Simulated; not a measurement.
# LuBi: how the settings move a single-point run

Question: which choices in the input matter for LuBi? The cell is built on a prototype (CsCl type) and needn't be the phase found in nature.

Computed with an electronic-structure code (reference: DFT, PBE, plane waves, PAW, unless a step's input says otherwise).

2 further runs of the same task are left out: 1 for a known fault of the program, 1 that didn't finish. Runs told in other sessions of the task aren't counted.

## (1) The structure to begin with

The structure is cubic, space group Pm-3m (No. 221). Conventional cell: a = 3.819 Å, b = 3.819 Å, c = 3.819 Å, α = 90.00°, β = 90.00°, γ = 90.00°. Lu (site symmetry m-3m) has 8 Bi at 3.31 Å in its first shell of neighbours. Around Bi (site symmetry m-3m) lie 8 Lu at 3.31 Å.

Coordinates:

```xyz
2
Lattice="3.8194 0.0000 0.0000 0.0000 3.8194 0.0000 0.0000 0.0000 3.8194" Properties=species:S:1:pos:R:3 pbc="T T T"
Lu    0.0000    0.0000    0.0000
Bi    1.9097    1.9097    1.9097
```

## (2) Reference

Contents of input.yaml:

```yaml
crystal:
  lattice:
    - [3.8194134319, 0.0, 0.0]
    - [0.0, 3.8194134319, 0.0]
    - [0.0, 0.0, 3.8194134319]
  atoms:
    - { symbol: Lu, position: [0.0, 0.0, 0.0] }
    - { symbol: Bi, position: [0.5, 0.5, 0.5] }
kpoints:
  mp_grid: { grid: [4, 4, 4] }
hamiltonian:
  xc: pbe
scf:
  occupations: { method: fermi_dirac, width: 0.02 }
  n_extra_bands: 4
output:
  forces: true
  stress: true
  eigenvalues: true
  write_density: true
  write_potential: true
  elf: true
  volumetric_format: npy
```

Run with:

```console
dft run input.yaml --threads 4 --pin off --max-ram 3686MiB --backend cpu --events-out ev --progress --plain --runs-dir out
```

The main lines of its log:

```text
[...]
Basis set: ecut = 420 eV, 1045 PW (Γ), exchange–correlation on 54×54×54 points (8 copies of the dense FFT grid, shifted against one another)
[...]
k-points: 10 of 64
[...]
SCF iter   1: F=—  HF=-27129.734228 eV  |F-HF|=—  |Δ(HF+E_count)|=         —  Δρ=3.52e-3  dr2=1.13e-2  ethr=1.77e-3  ⟨swp⟩=5.7  Hψ=1155  notcnv=0
preconditioner: auto → Resta (q_TF=auto, 2.582 Å⁻¹)  ε∞=4.9  [insulator: Δε(μ)=0.094 eV  Ē_g=15.605 eV  σ=0.020 eV  W_gap=0.82  n_scr=18 (ndim 8)  ℏωp=30.7 eV  f_vac=0.000  D(μ)=4.11/eV (n_scr^D=32)  ε∞_Penn≈4.9]
SCF iter   2: F=—  HF=-27129.730477 eV  |F-HF|=—  |Δ(HF+E_count)|=   3.75e-3  Δρ=1.82e-3  dr2=2.36e-3  ethr=2.82e-5  ⟨swp⟩=3.2  Hψ=603  notcnv=0
[...]
SCF iter   7: F=—  HF=-27129.730059 eV  |F-HF|=—  |Δ(HF+E_count)|=   2.02e-8  Δρ=8.15e-6  dr2=2.00e-8  ethr=2.50e-10  ⟨swp⟩=14.1  Hψ=2661  notcnv=0
SCF iter   8: F=-27129.730059 eV  HF=-27129.730059 eV  |F-HF|=3.06e-8  |Δ(HF+E_count)|=   2.54e-7  Δρ=2.98e-6  dr2=2.19e-9  ethr=5.00e-11  ⟨swp⟩=11.3  Hψ=2236  notcnv=0
[...]
SCF converged after 8 iterations
Free energy (F): -27129.730059 eV
[...]
E sigma→0 (E₀):  -27129.726022 eV
[...]
Fermi energy:    14.272123 eV
[...]
  P = ⅓ Tr σ = 0.7865 GPa (7.865 kbar)
[...]
```

Wall time 1.4 s (4 threads of Arm Neoverse N1, shared host); peak memory 0.34 GiB.

## (3) Changed: ecutwfc 250

Edit input.yaml of step 2 so:

```diff
@@ -19,5 +19,3 @@
   eigenvalues: true
-  write_density: true
-  write_potential: true
-  elf: true
-  volumetric_format: npy
+basis:
+  ecutwfc: 250
```

Run with:

```console
dft run input.yaml --threads 4 --pin off --max-ram 3686MiB --backend cpu --events-out ev --progress --plain --runs-dir out
```

Standard output:

```text
Warning: basis.ecutwfc = 250 eV is below the records' recommended 420 eV, and the density's cutoff is lower with it unless basis.ecutrho_ratio is high enough to keep the records' density cutoff: compare with a run at a higher cutoff
Warning: RAYON_NUM_THREADS=4 ignored (pool sized by the plan → 4); use --threads N
scf.n_extra_bands = 4 over 20 filled bands (N_el = 40.0): the run solves 24 bands
Engine: dft, aarch64-unknown-linux-gnu
Pseudopotentials: kind: paw
Pseudopotential: Lu, paw, valence charge 25, recommended cutoff 420 eV (normal), Lu.paw
Pseudopotential: Bi, paw, valence charge 15, recommended cutoff 420 eV (normal), Bi.paw
Functional definition: PBE
  parameter kappa = 0.804
  parameter beta = 0.06672455060314922
  exchange = pbe_x(kappa = kappa, mu = beta*pi^2/3)
  correlation = pbe_c(beta = beta)
Crystal: 2 atoms, lattice volume = 55.717 Å³
Basis set: ecut = 250 eV, 485 PW (Γ), exchange–correlation on 40×40×40 points (8 copies of the dense FFT grid, shifted against one another)
Bands: 24, of which v1, the nominal top of the filled ones, is band 20 counted from 1 (19 counted from 0)
Symmetry: 48 space group operations
Space group: Pm-3m (ITA 221), of the structure as read, at distance tolerance 3.8e-5 Å
k-points: 10 of 64
Non-local potential: Lu, projectors of the file, l = 0: 3, l = 1: 2, l = 2: 2, l = 3: 3
Non-local potential: Bi, projectors of the file, l = 0: 2, l = 1: 2, l = 2: 2, l = 3: 2
PAW form: soft (Blöchl's): semilocal exchange-correlation on the pseudo side does not see the compensation charge
PAW one-centre angular grid: Lu, 590 points (default); XC on 64 Gauss nodes
PAW one-centre angular grid: Bi, 590 points (default); XC on 64 Gauss nodes
Initial density: superposition of atomic densities (neutral atoms: chi_scale 0, normalization atom), corrected by the library's trained network
Initial wavefunctions: pseudopotential atomic-orbital guess
Functional: x = pbe(κ = 0.804, μ = 0.2195149727645171), c = pbe(β = 0.06672455060314922)
SCF iter   1: F=—  HF=-27127.965965 eV  |F-HF|=—  |Δ(HF+E_count)|=         —  Δρ=1.26e-2  dr2=3.56e-2  ethr=1.77e-3  ⟨swp⟩=4.6  Hψ=868  notcnv=0
preconditioner: auto → Resta (q_TF=auto, 2.582 Å⁻¹)  ε∞=4.9  [insulator: Δε(μ)=0.057 eV  Ē_g=15.583 eV  σ=0.020 eV  W_gap=0.61  n_scr=18 (ndim 8)  ℏωp=30.7 eV  f_vac=0.000  D(μ)=6.95/eV (n_scr^D=92)  ε∞_Penn≈4.9]
SCF iter   2: F=—  HF=-27127.784175 eV  |F-HF|=—  |Δ(HF+E_count)|=   1.82e-1  Δρ=1.35e-2  dr2=7.61e-2  ethr=8.89e-5  ⟨swp⟩=2.8  Hψ=604  notcnv=0
preconditioner: auto → Kerker (q_TF=auto, 2.582 Å⁻¹)  [metal: Δε(μ)=0.029 eV  Ē_g=16.287 eV  σ=0.020 eV  W_gap=0.34  n_scr=18 (ndim 8)  ℏωp=30.7 eV  f_vac=0.000  D(μ)=9.44/eV (n_scr^D=170)]
SCF iter   3: F=—  HF=-27127.770844 eV  |F-HF|=—  |Δ(HF+E_count)|=   1.33e-2  Δρ=6.43e-3  dr2=1.67e-2  ethr=8.89e-5  ⟨swp⟩=2.2  Hψ=512  notcnv=0
SCF iter   4: F=—  HF=-27127.763781 eV  |F-HF|=—  |Δ(HF+E_count)|=   7.06e-3  Δρ=7.14e-4  dr2=3.67e-4  ethr=4.16e-5  ⟨swp⟩=2.4  Hψ=452  notcnv=0
SCF iter   5: F=—  HF=-27127.763906 eV  |F-HF|=—  |Δ(HF+E_count)|=   1.26e-4  Δρ=3.60e-4  dr2=9.35e-5  ethr=9.18e-7  ⟨swp⟩=2.0  Hψ=440  notcnv=0
SCF iter   6: F=—  HF=-27127.764014 eV  |F-HF|=—  |Δ(HF+E_count)|=   1.08e-4  Δρ=9.65e-5  dr2=6.99e-6  ethr=2.34e-7  ⟨swp⟩=2.1  Hψ=437  notcnv=0
SCF iter   7: F=—  HF=-27127.764014 eV  |F-HF|=—  |Δ(HF+E_count)|=   1.88e-7  Δρ=2.46e-5  dr2=4.26e-7  ethr=1.75e-8  ⟨swp⟩=1.9  Hψ=314  notcnv=0
SCF iter   8: F=-27127.764015 eV  HF=-27127.764015 eV  |F-HF|=4.80e-10  |Δ(HF+E_count)|=   4.67e-8  Δρ=3.65e-6  dr2=6.63e-9  ethr=2.50e-10  ⟨swp⟩=4.5  Hψ=924  notcnv=0
the search or the solves at the SCF's close seem to have found levels that the self-consistency loop had missed (the run counts 1). By its estimate they hold under 1e-12 electrons; where the run keeps them, the occupations were computed again with them
SCF 1 converged in 8 iterations: F = -27127.764015 eV  dr2 = 6.63e-9
SCF converged after 8 iterations
Free energy (F): -27127.764015 eV
Harris-Foulkes:  -27127.764015 eV  (|F-HF|=4.80e-10)
Internal energy: -27127.754842 eV  (E = F + TS)
E sigma→0 (E₀):  -27127.759428 eV
Entropy (-TS):   -0.009173 eV (-4.586 meV/atom)
Fermi energy:    14.291161 eV
--- Per-component energies (eV) ---
  E_band       = -71.011668
  E_kinetic    = 729.500610
  E_local      = -8238.370539  (includes V_loc(G=0)·N_el)
  E_nonlocal   = 1156.472005
  E_hartree    = 3337.710334
  E_xc         = -370.617242
  E_vxc        = -404.163983  (∫ρ·V_xc dr)
  E_paw        = -18062.465215  (= ΣΔE_a)
  E_vpaw       = 10.134281  (= ΣTr[D̂ρ^β])
  E_aug_tail   = -0.007729  (compensation charges beyond the density's cutoff)
  E_ewald      = -5679.977066
  E_smearing   = -0.009173  (= −TS)
  E_closure    = 0.000000  (closes the sum)
  Σ components = -27127.764015   (vs F -27127.764015, Δ=0.00e0)
--- Forces (eV/Å), atoms counted from 1 ---
  atom   1  Lu    -0.00000000     0.00000000     0.00000000
  atom   2  Bi     0.00000000     0.00000000     0.00000000
  max |Σ_I F_I| component: 7.03e-29 eV/Å
--- Stress (GPa, compression-positive) ---
        1.586339      -0.000000       0.000000
        0.000000       1.586339       0.000000
        0.000000       0.000000       1.586339
  P = ⅓ Tr σ = 1.5863 GPa (15.863 kbar)
--- Band table (eV; the first three rows and the last of 10) ---
  k-point 0: bands = ["-42.9246", "-13.4379", "-13.4379", "-13.4379", "-8.4392", "-8.4392", "-8.4286", "-8.4286", "-8.4286", "1.9153", "7.3136", "7.3455", "7.3455", "7.3455", "7.3511", "7.3511", "7.3511", "13.7737", "13.7737", "14.5926", "14.5926", "14.5926", "15.1292", "17.6436"]
  k-point 1: bands = ["-42.9237", "-13.4919", "-13.4349", "-13.4349", "-8.4446", "-8.4446", "-8.4432", "-8.4292", "-8.4049", "2.4300", "7.3153", "7.3170", "7.3269", "7.3328", "7.3328", "7.3604", "7.3604", "10.4221", "14.0343", "14.0595", "14.0595", "15.3985", "17.6772", "18.5764"]
  k-point 2: bands = ["-42.9214", "-13.5384", "-13.4326", "-13.4326", "-8.4542", "-8.4173", "-8.4173", "-8.3676", "-8.3558", "3.1362", "7.3010", "7.3223", "7.3505", "7.3505", "7.3672", "7.3940", "7.3940", "8.4170", "13.6520", "13.6520", "14.3513", "17.7117", "18.3565", "18.5463"]
  k-point 9: bands = ["-42.9163", "-13.5165", "-13.5165", "-13.5165", "-8.3928", "-8.3928", "-8.3928", "-8.3717", "-8.3717", "4.5893", "7.3245", "7.3245", "7.3245", "7.3794", "7.3794", "7.3794", "7.4411", "10.4329", "10.4329", "10.4329", "16.5685", "16.5685", "16.5685", "18.2528"]
```

Wall time 0.76 s (4 threads of Arm Neoverse N1, shared host); peak memory 0.3 GiB.

Changing the cutoff moves the energy by +983.0 meV/atom, and the pressure goes from 0.8 to 1.6 GPa. The lower cutoff gives the higher energy: the smaller basis describes the state less well. The log warns that the cutoff is under what these potentials recommend, so the shift is basis error.

## (4) Changed: mp_grid.grid [5, 5, 5]

Edit input.yaml of step 2 so:

```diff
@@ -9,3 +9,3 @@
 kpoints:
-  mp_grid: { grid: [4, 4, 4] }
+  mp_grid: { grid: [5, 5, 5] }
 hamiltonian:
@@ -19,5 +19 @@
   eigenvalues: true
-  write_density: true
-  write_potential: true
-  elf: true
-  volumetric_format: npy
```

Run with:

```console
dft run input.yaml --threads 4 --pin off --max-ram 3686MiB --backend cpu --events-out ev --progress --plain --runs-dir out
```

Standard output:

```text
Warning: RAYON_NUM_THREADS=4 ignored (pool sized by the plan → 4); use --threads N
scf.n_extra_bands = 4 over 20 filled bands (N_el = 40.0): the run solves 24 bands
[... 9 set-up lines as earlier in the session ...]
Crystal: 2 atoms, lattice volume = 55.717 Å³
Basis set: ecut = 420 eV, 1045 PW (Γ), exchange–correlation on 54×54×54 points (8 copies of the dense FFT grid, shifted against one another)
Bands: 24, of which v1, the nominal top of the filled ones, is band 20 counted from 1 (19 counted from 0)
[... 2 set-up lines as earlier in the session ...]
k-points: 10 of 125
[... 8 set-up lines as earlier in the session ...]
SCF iter   1: F=—  HF=-27129.805339 eV  |F-HF|=—  |Δ(HF+E_count)|=         —  Δρ=6.88e-3  dr2=4.79e-2  ethr=1.77e-3  ⟨swp⟩=6.1  Hψ=1184  notcnv=0
preconditioner: auto → Resta (q_TF=auto, 2.582 Å⁻¹)  ε∞=4.9  [insulator: Δε(μ)=0.086 eV  Ē_g=15.597 eV  σ=0.020 eV  W_gap=0.66  n_scr=18 (ndim 8)  ℏωp=30.7 eV  f_vac=0.000  D(μ)=4.05/eV (n_scr^D=32)  ε∞_Penn≈4.9]
SCF iter   2: F=—  HF=-27129.794504 eV  |F-HF|=—  |Δ(HF+E_count)|=   1.08e-2  Δρ=3.54e-3  dr2=9.50e-3  ethr=1.20e-4  ⟨swp⟩=3.2  Hψ=567  notcnv=0
preconditioner: auto → Kerker (q_TF=auto, 2.582 Å⁻¹)  [metal: Δε(μ)=0.051 eV  Ē_g=15.544 eV  σ=0.020 eV  W_gap=0.50  n_scr=18 (ndim 8)  ℏωp=30.7 eV  f_vac=0.000  D(μ)=6.31/eV (n_scr^D=80)]
SCF iter   3: F=—  HF=-27129.795975 eV  |F-HF|=—  |Δ(HF+E_count)|=   1.47e-3  Δρ=2.45e-3  dr2=2.59e-3  ethr=2.37e-5  ⟨swp⟩=3.6  Hψ=529  notcnv=0
SCF iter   4: F=—  HF=-27129.793387 eV  |F-HF|=—  |Δ(HF+E_count)|=   2.59e-3  Δρ=9.11e-4  dr2=4.69e-4  ethr=6.48e-6  ⟨swp⟩=3.0  Hψ=673  notcnv=0
SCF iter   5: F=—  HF=-27129.793472 eV  |F-HF|=—  |Δ(HF+E_count)|=   8.50e-5  Δρ=4.11e-4  dr2=1.23e-4  ethr=1.17e-6  ⟨swp⟩=2.2  Hψ=427  notcnv=0
SCF iter   6: F=—  HF=-27129.793462 eV  |F-HF|=—  |Δ(HF+E_count)|=   9.96e-6  Δρ=7.70e-5  dr2=3.40e-6  ethr=3.09e-7  ⟨swp⟩=2.0  Hψ=439  notcnv=0
SCF iter   7: F=—  HF=-27129.793549 eV  |F-HF|=—  |Δ(HF+E_count)|=   8.68e-5  Δρ=3.19e-5  dr2=6.00e-7  ethr=8.50e-9  ⟨swp⟩=2.2  Hψ=465  notcnv=0
SCF iter   8: F=—  HF=-27129.793549 eV  |F-HF|=—  |Δ(HF+E_count)|=   2.64e-7  Δρ=1.48e-5  dr2=2.34e-7  ethr=1.50e-9  ⟨swp⟩=2.5  Hψ=432  notcnv=0
SCF iter   9: F=-27129.793548 eV  HF=-27129.793548 eV  |F-HF|=9.31e-10  |Δ(HF+E_count)|=   1.81e-7  Δρ=1.24e-6  dr2=1.15e-9  ethr=2.50e-10  ⟨swp⟩=8.7  Hψ=1553  notcnv=0
SCF 1 converged in 9 iterations: F = -27129.793548 eV  dr2 = 1.15e-9
SCF converged after 9 iterations
Free energy (F): -27129.793548 eV
Harris-Foulkes:  -27129.793548 eV  (|F-HF|=9.31e-10)
Internal energy: -27129.784111 eV  (E = F + TS)
E sigma→0 (E₀):  -27129.788830 eV
Entropy (-TS):   -0.009438 eV (-4.719 meV/atom)
Fermi energy:    14.210471 eV
--- Per-component energies (eV) ---
  E_band       = -51.081586
  E_kinetic    = 722.078309
  E_local      = -8227.086646  (includes V_loc(G=0)·N_el)
  E_nonlocal   = 1134.846654
  E_hartree    = 3327.392858
  E_xc         = -369.379449
  E_vxc        = -402.719853  (∫ρ·V_xc dr)
  E_paw        = -18037.658368  (= ΣΔE_a)
  E_vpaw       = 67.013046  (= ΣTr[D̂ρ^β])
  E_aug_tail   = -0.000402  (compensation charges beyond the density's cutoff)
  E_ewald      = -5679.977066
  E_smearing   = -0.009438  (= −TS)
  E_closure    = -0.000000  (closes the sum)
  Σ components = -27129.793548   (vs F -27129.793548, Δ=0.00e0)
--- Forces (eV/Å), atoms counted from 1 ---
  atom   1  Lu     0.00000000    -0.00000000    -0.00000000
  atom   2  Bi     0.00000000     0.00000000    -0.00000000
  max |Σ_I F_I| component: 3.47e-29 eV/Å
--- Stress (GPa, compression-positive) ---
        0.764497       0.000000       0.000000
        0.000000       0.764497       0.000000
        0.000000       0.000000       0.764497
  P = ⅓ Tr σ = 0.7645 GPa (7.645 kbar)
--- Band table (eV; the first three rows and the last of 10) ---
  k-point 0: bands = ["-42.7699", "-13.4020", "-13.4020", "-13.4020", "-8.1706", "-8.1706", "-8.1276", "-8.1276", "-8.1276", "2.0253", "8.4807", "8.4807", "8.4807", "8.4852", "8.4852", "8.4852", "8.5013", "13.7564", "13.7564", "14.5900", "14.5900", "14.5900", "15.1849", "17.5795"]
  k-point 1: bands = ["-42.7691", "-13.4382", "-13.4002", "-13.4002", "-8.1694", "-8.1473", "-8.1310", "-8.1310", "-8.1268", "2.3717", "8.4702", "8.4820", "8.4851", "8.4851", "8.4909", "8.4909", "8.5006", "11.1802", "13.9259", "14.1958", "14.1958", "14.9809", "17.5999", "17.9895"]
  k-point 2: bands = ["-42.7678", "-13.4960", "-13.3974", "-13.3974", "-8.1674", "-8.1364", "-8.1364", "-8.1254", "-8.1097", "3.1062", "8.4544", "8.4770", "8.4888", "8.4888", "8.4995", "8.5043", "8.5043", "8.8274", "13.6969", "13.6969", "14.2502", "17.1026", "17.6335", "19.2923"]
  k-point 9: bands = ["-42.7637", "-13.4760", "-13.4760", "-13.4748", "-8.1549", "-8.1487", "-8.1487", "-8.0774", "-8.0774", "4.4114", "8.4815", "8.4830", "8.4830", "8.4975", "8.4975", "8.5020", "8.5110", "10.6736", "10.6736", "11.0589", "15.3022", "16.1382", "16.1382", "19.2371"]
```

It took 1.1 s on 4 threads of Arm Neoverse N1, shared host; peak memory 0.33 GiB.

Changing the k-point mesh moves the energy by -31.7 meV/atom. The energy is not variational in the mesh, so the sign tells nothing.

## (5) Changing settings: ecutwfc 600

Edit input.yaml of step 2 so:

```diff
@@ -19,5 +19,3 @@
   eigenvalues: true
-  write_density: true
-  write_potential: true
-  elf: true
-  volumetric_format: npy
+basis:
+  ecutwfc: 600
```

Run with:

```console
dft run input.yaml --threads 4 --pin off --max-ram 3686MiB --backend cpu --events-out ev --progress --plain --runs-dir out
```

Standard output:

```text
Warning: RAYON_NUM_THREADS=4 ignored (pool sized by the plan → 4); use --threads N
scf.n_extra_bands = 4 over 20 filled bands (N_el = 40.0): the run solves 24 bands
[... 9 set-up lines as earlier in the session ...]
Crystal: 2 atoms, lattice volume = 55.717 Å³
Basis set: ecut = 600 eV, 1863 PW (Γ), exchange–correlation on 64×64×64 points (8 copies of the dense FFT grid, shifted against one another)
Bands: 24, of which v1, the nominal top of the filled ones, is band 20 counted from 1 (19 counted from 0)
[... 2 set-up lines as earlier in the session ...]
k-points: 10 of 64
[... 8 set-up lines as earlier in the session ...]
SCF iter   1: F=—  HF=-27129.734177 eV  |F-HF|=—  |Δ(HF+E_count)|=         —  Δρ=3.56e-3  dr2=1.16e-2  ethr=1.77e-3  ⟨swp⟩=5.4  Hψ=1064  notcnv=0
preconditioner: auto → Resta (q_TF=auto, 2.582 Å⁻¹)  ε∞=4.9  [insulator: Δε(μ)=0.094 eV  Ē_g=15.605 eV  σ=0.020 eV  W_gap=0.83  n_scr=18 (ndim 8)  ℏωp=30.7 eV  f_vac=0.000  D(μ)=4.09/eV (n_scr^D=32)  ε∞_Penn≈4.9]
SCF iter   2: F=—  HF=-27129.732655 eV  |F-HF|=—  |Δ(HF+E_count)|=   1.52e-3  Δρ=1.71e-3  dr2=1.87e-3  ethr=2.89e-5  ⟨swp⟩=2.7  Hψ=435  notcnv=0
SCF iter   3: F=—  HF=-27129.732722 eV  |F-HF|=—  |Δ(HF+E_count)|=   6.74e-5  Δρ=5.39e-4  dr2=1.59e-4  ethr=4.67e-6  ⟨swp⟩=2.0  Hψ=356  notcnv=0
SCF iter   4: F=—  HF=-27129.732705 eV  |F-HF|=—  |Δ(HF+E_count)|=   1.77e-5  Δρ=3.64e-4  dr2=6.40e-5  ethr=3.98e-7  ⟨swp⟩=2.0  Hψ=448  notcnv=0
SCF iter   5: F=—  HF=-27129.732691 eV  |F-HF|=—  |Δ(HF+E_count)|=   1.41e-5  Δρ=1.04e-4  dr2=5.71e-6  ethr=1.60e-7  ⟨swp⟩=2.0  Hψ=408  notcnv=0
SCF iter   6: F=—  HF=-27129.732692 eV  |F-HF|=—  |Δ(HF+E_count)|=   1.62e-6  Δρ=2.53e-5  dr2=2.93e-7  ethr=1.43e-8  ⟨swp⟩=2.0  Hψ=440  notcnv=0
SCF iter   7: F=-27129.732692 eV  HF=-27129.732692 eV  |F-HF|=8.11e-9  |Δ(HF+E_count)|=   1.35e-7  Δρ=3.92e-6  dr2=6.61e-9  ethr=2.50e-10  ⟨swp⟩=7.3  Hψ=1346  notcnv=0
SCF 1 converged in 7 iterations: F = -27129.732692 eV  dr2 = 6.61e-9
SCF converged after 7 iterations
Free energy (F): -27129.732692 eV
Harris-Foulkes:  -27129.732692 eV  (|F-HF|=8.11e-9)
Internal energy: -27129.724622 eV  (E = F + TS)
E sigma→0 (E₀):  -27129.728657 eV
Entropy (-TS):   -0.008071 eV (-4.035 meV/atom)
Fermi energy:    14.271929 eV
--- Per-component energies (eV) ---
  E_band       = -51.016491
  E_kinetic    = 721.927208
  E_local      = -8227.277341  (includes V_loc(G=0)·N_el)
  E_nonlocal   = 1135.159292
  E_hartree    = 3327.615585
  E_xc         = -369.267759
  E_vxc        = -402.574010  (∫ρ·V_xc dr)
  E_paw        = -18037.904462  (= ΣΔE_a)
  E_vpaw       = 66.522495  (= ΣTr[D̂ρ^β])
  E_aug_tail   = -0.000077  (compensation charges beyond the density's cutoff)
  E_ewald      = -5679.977066
  E_smearing   = -0.008071  (= −TS)
  E_closure    = -0.000000  (closes the sum)
  Σ components = -27129.732692   (vs F -27129.732692, Δ=0.00e0)
--- Forces (eV/Å), atoms counted from 1 ---
  atom   1  Lu    -0.00000000    -0.00000000    -0.00000000
  atom   2  Bi     0.00000000    -0.00000000     0.00000000
  max |Σ_I F_I| component: 1.41e-28 eV/Å
--- Stress (GPa, compression-positive) ---
        0.782385       0.000000       0.000000
        0.000000       0.782385       0.000000
        0.000000       0.000000       0.782385
  P = ⅓ Tr σ = 0.7824 GPa (7.824 kbar)
--- Band table (eV; the first three rows and the last of 10) ---
  k-point 0: bands = ["-42.7163", "-13.3499", "-13.3499", "-13.3499", "-8.2640", "-8.2640", "-8.2214", "-8.2214", "-8.2214", "1.9793", "8.5343", "8.5343", "8.5343", "8.5360", "8.5360", "8.5360", "8.5484", "13.7709", "13.7709", "14.5569", "14.5569", "14.5569", "15.1732", "17.6173"]
  k-point 1: bands = ["-42.7152", "-13.4025", "-13.3474", "-13.3474", "-8.2623", "-8.2306", "-8.2261", "-8.2261", "-8.2202", "2.4987", "8.5190", "8.5314", "8.5384", "8.5384", "8.5468", "8.5468", "8.5474", "10.4419", "14.0253", "14.0285", "14.0285", "15.4045", "17.6473", "18.5599"]
  k-point 2: bands = ["-42.7140", "-13.4543", "-13.3449", "-13.3449", "-8.2605", "-8.2308", "-8.2308", "-8.2190", "-8.1970", "3.2147", "8.4188", "8.5269", "8.5314", "8.5413", "8.5413", "8.5465", "8.5596", "8.5596", "13.6130", "13.6130", "14.3345", "17.6780", "18.4028", "18.5060"]
  k-point 9: bands = ["-42.7095", "-13.4324", "-13.4324", "-13.4324", "-8.2434", "-8.2434", "-8.2434", "-8.1616", "-8.1616", "4.6854", "8.5362", "8.5362", "8.5362", "8.5546", "8.5546", "8.5546", "8.5921", "10.4138", "10.4138", "10.4138", "16.5973", "16.5973", "16.5973", "18.2393"]
```

Wall time 1.2 s (4 threads of Arm Neoverse N1, shared host); peak memory 0.37 GiB.

Changing the cutoff moves the energy by -1.3 meV/atom. More plane waves (600 against 420 eV) lower the energy, so the reference carries at least that much basis error.

(Continued in part 2 of 2.)
